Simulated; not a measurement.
C3H4FN, SMILES FCC1C=N1, energies of removing a hydrogen

Run with an electronic-structure code through its Python package.

`c3h4fn.py`
```python
import dft as az
from ase import Atoms

BASIS = "def2-SVP"
FUNCTIONAL = "pbe0"


def single_point(molecule, charge=0, unpaired=0):
    calc = (
        molecule.calculation()
        .basis(gaussian=BASIS)
        .functional(FUNCTIONAL)
    )
    if charge:
        calc = calc.charge(charge)
    if unpaired:
        calc = calc.spin("collinear", total=unpaired)
    return calc.run(threads=1, backend="cpu").report["free_energy_ev"]

def without(molecule, index):
    rest = az.Crystal.molecule()
    for i, site in enumerate(molecule.cartesian_sites):
        if i != index:
            rest = rest.atom(site.symbol, site.position_ang)
    return rest


def main() -> None:
    atoms = Atoms(["F", "C", "C", "C", "N", "H", "H", "H", "H"], positions=[
        (-1.1812, 1.0704, -1.1546),
        (-1.0394, 0.2598, -0.0703),
        (0.2544, -0.4488, -0.1944),
        (1.4549, -0.0041, 0.402),
        (0.9649, -0.9287, 1.0813),
        (-1.0937, 0.8851, 0.826),
        (-1.875, -0.4455, -0.0629),
        (0.2963, -1.1349, -1.0276),
        (2.2188, 0.7467, 0.2004),
    ])
    c3h4fn = az.Crystal.molecule_from_ase(atoms)

    whole = single_point(c3h4fn, 0)
    hydrogen = single_point(az.Crystal.molecule().atom("H", (0, 0, 0)), 0, 1)
    print(f"E(molecule) = {whole:.5f} eV, E(H) = {hydrogen:.5f} eV")
    for index in [6, 7, 8]:
        radical = single_point(without(c3h4fn, index), 0, 1)
        print(f"H{index}: homolysis {23.060548 * (radical + hydrogen - whole):.1f} kcal/mol")
        anion = single_point(without(c3h4fn, index), -1)
        print(f"H{index}: loss of a proton {23.060548 * (anion - whole):.1f} kcal/mol")


if __name__ == "__main__":
    main()
```

`python c3h4fn.py` gives:
```text
E(molecule) = -7366.70331 eV, E(H) = -13.61361 eV
H6: homolysis 105.1 kcal/mol
H6: loss of a proton 426.9 kcal/mol
H7: homolysis 108.5 kcal/mol
H7: loss of a proton 427.9 kcal/mol
H8: homolysis 105.7 kcal/mol
H8: loss of a proton 385.7 kcal/mol
```

Caveats:
- Total energies depend on the basis set; only differences at equal settings carry meaning.
- The geometry is a force-field or estimated start, not a minimum of this method, and the basis set is short of its limit. All parts are taken at fixed geometry, without zero-point energy.
- Anions want diffuse functions, which this basis lacks.
- It ran for 18 s on 1 thread of Arm Neoverse V2 (shared host), peak memory 0.27 GiB.
